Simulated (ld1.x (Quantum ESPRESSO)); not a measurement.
**A PAW potential for thulium, from input to tests**

Do these settings give a usable potential? It is generated, then checked for transferability, scattering, ghosts and hardness.

The numbers are computed with ld1.x (Quantum ESPRESSO) 7.5 (PBE, scalar-relativistic, spin-unpolarised reference atom).

### Step 1. The design

The settings as typed:

```
element                 : thulium (Tm, Z = 69)
type                    : PAW
frozen core             : [Kr] 4d10
valence charge          : 23
reference configuration : 4f13 5s2 5p6 5d0 6s2 6p0
partial waves           : 5s (bound): rcut 1.75, rcutus 1.95 bohr; 6s (bound): rcut 1.75, rcutus 1.95 bohr; 5p (bound): rcut 2.25, rcutus 2.75 bohr; 6p (bound, empty): rcut 2.25, rcutus 2.75 bohr; 5d (bound, empty): rcut 2.25, rcutus 3.10 bohr; 5d channel at 0.6 Ry: rcut 2.25, rcutus 3.10 bohr; 4f (bound): rcut 1.10, rcutus 1.30 bohr; 4f channel at 3.85 Ry: rcut 1.10, rcutus 1.30 bohr
local potential         : all-electron potential smoothed inside 2.80 bohr (lloc = -2)
core correction         : a·sin(br)/r model core inside 1.15 bohr
augmentation charge     : PSQ, inside the norm-conserving radii
```

The outer shells as boxes (Hund's rule for the drawing; the calculation is spin-unpolarised):

```
[Kr] core
4d [↑↓][↑↓][↑↓][↑↓][↑↓]
4f [↑↓][↑↓][↑↓][↑↓][↑↓][↑↓][↑ ]
5s [↑↓]
5p [↑↓][↑↓][↑↓]
5d [  ][  ][  ][  ][  ]
6s [↑↓]
6p [  ][  ][  ]
```

### Step 2. Generating the potential

The input, Tm.in:

```
 &input
   title='Tm', zed=69., rel=1, dft='PBE', iswitch=3,
   config='[Xe] 4f13 5d0 6s2 6p0',
   nld=4, rlderiv=3.35, eminld=-6.0, emaxld=5.0, deld=0.02
 /
 &inputp
   pseudotype=3, lpaw=.true., tm=.true., lloc=-2, rcloc=2.80,
   nlcc=.true., rcore=1.15,
   which_augfun='PSQ', rmatch_augfun_nc=.true.,
   file_pseudopw='Tm.UPF', file_wfcaegen='ae.wfc', file_wfcncgen='nc.wfc', file_beta='beta', file_chi='chi', file_wfcusgen='us.wfc'
 /
8
5S  1  0   2.00   0.00  1.75  1.95  0.0
6S  2  0   2.00   0.00  1.75  1.95  0.0
5P  2  1   6.00   0.00  2.25  2.75  0.0
6P  3  1   0.00   0.00  2.25  2.75  0.0
5D  3  2   0.00   0.00  2.25  3.10  0.0
5D  3  2   0.00   0.60  2.25  3.10  0.0
4F  4  3  13.00   0.00  1.10  1.30  0.0
4F  4  3   0.00   3.85  1.10  1.30  0.0
 &test
   configts(1)='4f13 5s2 5p6 5d0 6s2 6p0'
 /
```

Command:

```console
$ ld1.x < Tm.in > Tm.out
```

What the program wrote to Tm.out (without the banner and most projector matrices):

```text
     Program LD1 v.7.5
     --------------------------- All-electron run ----------------------------

     Tm
     scalar relativistic calculation

     atomic number is 69.00
     dft =PBE   lsd =0 sic =0 latt =0  beta=0.20 tr2=1.0E-14
     Exchange-correlation= PBE
                           (   1   4   3   4   0   0   0)
     mesh =1269 r(mesh) = 101.07810 a.u. xmin = -7.00 dx = 0.01250
     1 Ry =  13.60569312 eV, c = 137.03599908

     n l     nl                  e(Ry)          e(Ha)          e(eV)
     1 0     1S 1( 2.00)     -4357.8710     -2178.9355    -59291.8555
     2 0     2S 1( 2.00)      -735.2324      -367.6162    -10003.3462
     2 1     2P 1( 6.00)      -649.0993      -324.5496     -8831.4458
     3 0     3S 1( 2.00)      -165.2394       -82.6197     -2248.1968
     3 1     3P 1( 6.00)      -139.1623       -69.5812     -1893.3997
     4 0     4S 1( 2.00)       -32.5497       -16.2749      -442.8614
     4 1     4P 1( 6.00)       -23.9831       -11.9915      -326.3060
     3 2     3D 1(10.00)      -106.9927       -53.4964     -1455.7104
     5 0     5S 1( 2.00)        -3.9229        -1.9615       -53.3744
     5 1     5P 1( 6.00)        -1.9771        -0.9886       -26.9003
     4 2     4D 1(10.00)       -12.6128        -6.3064      -171.6056
     4 3     4F 1(13.00)        -0.2272        -0.1136        -3.0906
     5 2     5D 1( 0.00)        -0.0579        -0.0290        -0.7884
     6 0     6S 1( 2.00)        -0.2847        -0.1424        -3.8741
     6 1     6P 1( 0.00)        -0.0823        -0.0411        -1.1196

     final scf error:  8.8E-15 reached in  29 iterations

     Etot =  -27134.947358 Ry,  -13567.473679 Ha, -369189.766667 eV

     Ekin =   29498.065845 Ry,   14749.032923 Ha,  401341.631609 eV
     Encl =  -66698.679213 Ry,  -33349.339606 Ha, -907481.761078 eV
     Eh   =   10635.946522 Ry,    5317.973261 Ha,  144709.424448 eV
     Exc  =    -570.280512 Ry,    -285.140256 Ha,   -7759.061647 eV

     normalization and overlap integrals

     s(1S/1S) =  1.000000  <r> =   0.0200  <r2> =    0.0005  r(max) =   0.0126
     s(2S/2S) =  1.000000  <r> =   0.0849  <r2> =    0.0085  r(max) =   0.0718
     s(2P/2P) =  1.000000  <r> =   0.0754  <r2> =    0.0069  r(max) =   0.0588
     s(3S/3S) =  1.000000  <r> =   0.2209  <r2> =    0.0558  r(max) =   0.2026
     s(3P/3P) =  1.000000  <r> =   0.2203  <r2> =    0.0562  r(max) =   0.2001
     s(4S/4S) =  1.000000  <r> =   0.4978  <r2> =    0.2798  r(max) =   0.4623
     s(4P/4P) =  1.000000  <r> =   0.5284  <r2> =    0.3178  r(max) =   0.4860
     s(3D/3D) =  1.000000  <r> =   0.1999  <r2> =    0.0469  r(max) =   0.1638
     s(5S/5S) =  1.000000  <r> =   1.2303  <r2> =    1.7071  r(max) =   1.0952
     s(5P/5P) =  1.000000  <r> =   1.4735  <r2> =    2.4818  r(max) =   1.2566
     s(4D/4D) =  1.000000  <r> =   0.5716  <r2> =    0.3795  r(max) =   0.4983
     s(4F/4F) =  1.000001  <r> =   0.8112  <r2> =    0.9293  r(max) =   0.4983
     s(5D/5D) =  1.000000  <r> =   3.7898  <r2> =   19.1453  r(max) =   2.1242
     s(6S/6S) =  1.000000  <r> =   3.9716  <r2> =   18.0393  r(max) =   3.3314
     s(6P/6P) =  1.000000  <r> =   5.8760  <r2> =   40.1292  r(max) =   4.6688

     ------------------------ End of All-electron run ------------------------

     --------------------- Generating PAW atomic setup --------------------

      Generating local potential from pseudized AE potential:
      Matching radius rcloc =   2.8000
      Enforcing V''(0)=0 (lloc=-2)

      Local pseudo, rcloc= 2.832 Estimated cut-off energy=     4.30 Ry

      Computing core charge for nlcc:

       r > 1.15 : true rho core
       r < 1.15 : rho core = a sin(br)/r    a=   3.51  b=   2.45

      Integrated core pseudo-charge :   1.94
      Wfc-us  5S rcutus= 1.946  Estimated cut-off energy=    14.45 Ry
      Wfc-us  6S rcutus= 1.946  Estimated cut-off energy=    28.93 Ry
      Wfc-us  5P rcutus= 2.762  Estimated cut-off energy=    11.45 Ry
      Wfc-us  6P rcutus= 2.762  Estimated cut-off energy=    21.51 Ry
      Wfc-us  5D rcutus= 3.130  Estimated cut-off energy=    11.50 Ry
      Wfc-us  5D rcutus= 3.130  Estimated cut-off energy=    17.56 Ry
      Wfc-us  4F rcutus= 1.305  Estimated cut-off energy=    93.47 Ry
      Wfc-us  4F rcutus= 1.305  Estimated cut-off energy=    80.80 Ry

     Required augmentation: PSQ   radius:    3.100000

     Q pseudized with Bessel functions
     Expected ecutrho=     499.0679 due to l1=  2   l2=  3

     Estimated PAW energy = -946.593024 Ryd

     The PAW screened D coefficients
    -3.21782    -0.69860     0.00000     0.00000     0.00000     0.00000
     0.00000     0.00000
    -0.69860    -0.39470     0.00000     0.00000     0.00000     0.00000
     0.00000     0.00000
     0.00000     0.00000    -2.05411    -0.42576     0.00000     0.00000
     0.00000     0.00000
     0.00000     0.00000    -0.42576    -0.71317     0.00000     0.00000
     0.00000     0.00000
     0.00000     0.00000     0.00000     0.00000    -0.21716    -0.18764
     0.00000     0.00000
     0.00000     0.00000     0.00000     0.00000    -0.18764    -0.18997
     0.00000     0.00000
     0.00000     0.00000     0.00000     0.00000     0.00000     0.00000
    -5.26089     0.82989
     0.00000     0.00000     0.00000     0.00000     0.00000     0.00000
     0.82989    -0.25967

     The PAW descreened D coefficients (US)
    -3.61711    -1.02992     0.00000     0.00000     0.00000     0.00000
     0.00000     0.00000
    -1.02992    -0.43047     0.00000     0.00000     0.00000     0.00000
     0.00000     0.00000
     0.00000     0.00000     0.15603    -0.48405     0.00000     0.00000
     0.00000     0.00000
     0.00000     0.00000    -0.48405    -2.12874     0.00000     0.00000
     0.00000     0.00000
     0.00000     0.00000     0.00000     0.00000    -0.22232    -0.15737
     0.00000     0.00000
     0.00000     0.00000     0.00000     0.00000    -0.15737    -0.10638
     0.00000     0.00000
     0.00000     0.00000     0.00000     0.00000     0.00000     0.00000
    -2.29928     2.67435
     0.00000     0.00000     0.00000     0.00000     0.00000     0.00000
     2.67435     0.93659

     ------------------- End of pseudopotential generation -------------------

     [... the all-electron block is printed once more ...]


     Computing logarithmic derivative in   3.35235
     Computing logarithmic derivative in   3.35235
     Computing the partial wave expansion
     R is outside the sphere for l=    0 j= 0.00
     R is outside the sphere for l=    0 j= 0.00
     R is outside the sphere for l=    1 j= 0.00
     R is outside the sphere for l=    1 j= 0.00
     R is outside the sphere for l=    2 j= 0.00
     R is outside the sphere for l=    2 j= 0.00
     R is outside the sphere for l=    3 j= 0.00
     R is outside the sphere for l=    3 j= 0.00

     ---------------------- Testing the pseudopotential ----------------------

     Tm
     scalar relativistic calculation

     atomic number is 69.00   valence charge is 23.00
     dft = SLA  PW   PBX  PBC   lsd =0 sic =0 latt =0  beta=0.20 tr2=1.0E-14
     mesh =1269 r(mesh) = 101.07810 xmin = -7.00 dx = 0.01250

     n l     nl             e AE (Ry)        e PS (Ry)    De AE-PS (Ry)
     4 3     4F   1(13.00)       -0.22716       -0.22744        0.00028
     1 0     5S   1( 2.00)       -3.92295       -3.92318        0.00023
     2 1     5P   1( 6.00)       -1.97713       -1.97734        0.00021
     3 2     5D   1( 0.00)       -0.05795       -0.05805        0.00010
     2 0     6S   1( 2.00)       -0.28474       -0.28482        0.00008
     3 1     6P   1( 0.00)       -0.08229       -0.08234        0.00006

     eps = 5.4E-15  iter = 10

     Etot =  -27134.947358 Ry,  -13567.473679 Ha, -369189.766667 eV
     Etotps =  -946.593044 Ry,    -473.296522 Ha,  -12879.054464 eV

     Ekin =     801.439350 Ry,     400.719675 Ha,   10904.137855 eV
     Encl =   -1602.039567 Ry,    -801.019783 Ha,  -21796.858716 eV
     Ehrt =     424.287199 Ry,     212.143600 Ha,    5772.721428 eV
     Ecxc =    -570.280026 Ry,    -285.140013 Ha,   -7759.055032 eV
     (Ecc =      -2.213501 Ry,      -1.106751 Ha,     -30.116218 eV)

     ---------------------- End of pseudopotential test ----------------------
```

Run time: 3.7 s. Hardware: 1 thread of Neoverse-V1, shared host. (Generation and the later configuration tests together.)

Partial waves on a coarse radial grid (AE all-electron, PS pseudo):

| r (bohr) | 5d AE | 5d PS | 4f AE | 4f PS |
| --- | --- | --- | --- | --- |
| 0.155 | 0.1088 | 0.0007 | 0.3127 | 0.0034 |
| 0.310 | -0.1149 | 0.0051 | 0.9092 | 0.0467 |
| 0.465 | -0.1837 | 0.0167 | 1.1292 | 0.1829 |
| 0.620 | -0.0881 | 0.0378 | 1.0812 | 0.4009 |
| 0.775 | 0.0538 | 0.0693 | 0.9438 | 0.6062 |
| 0.930 | 0.1854 | 0.1109 | 0.7971 | 0.6966 |
| 1.085 | 0.2906 | 0.1609 | 0.6663 | 0.6557 |
| 1.240 | 0.3685 | 0.2164 | 0.5563 | 0.5564 |
| 1.395 | 0.4233 | 0.2739 | 0.4656 | 0.4656 |
| 1.550 | 0.4600 | 0.3294 | 0.3913 | 0.3913 |
| 1.705 | 0.4829 | 0.3796 | 0.3306 | 0.3306 |
| 1.860 | 0.4958 | 0.4215 | 0.2809 | 0.2809 |
| 2.015 | 0.5015 | 0.4534 | 0.2399 | 0.2399 |
| 2.170 | 0.5022 | 0.4748 | 0.2061 | 0.2061 |
| 2.325 | 0.4993 | 0.4862 | 0.1780 | 0.1780 |
| 2.480 | 0.4940 | 0.4892 | 0.1546 | 0.1546 |
| 2.635 | 0.4871 | 0.4862 | 0.1349 | 0.1349 |
| 2.790 | 0.4792 | 0.4793 | 0.1183 | 0.1183 |
| 2.945 | 0.4707 | 0.4708 | 0.1043 | 0.1043 |
| 3.100 | 0.4617 | 0.4617 | 0.0923 | 0.0923 |
| 3.255 | 0.4524 | 0.4524 | 0.0820 | 0.0820 |
| 3.410 | 0.4428 | 0.4428 | 0.0731 | 0.0731 |
| 3.565 | 0.4329 | 0.4329 | 0.0654 | 0.0654 |
| 3.720 | 0.4227 | 0.4227 | 0.0586 | 0.0586 |
| 3.875 | 0.4123 | 0.4123 | 0.0527 | 0.0527 |
| 4.030 | 0.4017 | 0.4017 | 0.0474 | 0.0474 |

(Continued in part 2 of 2.)
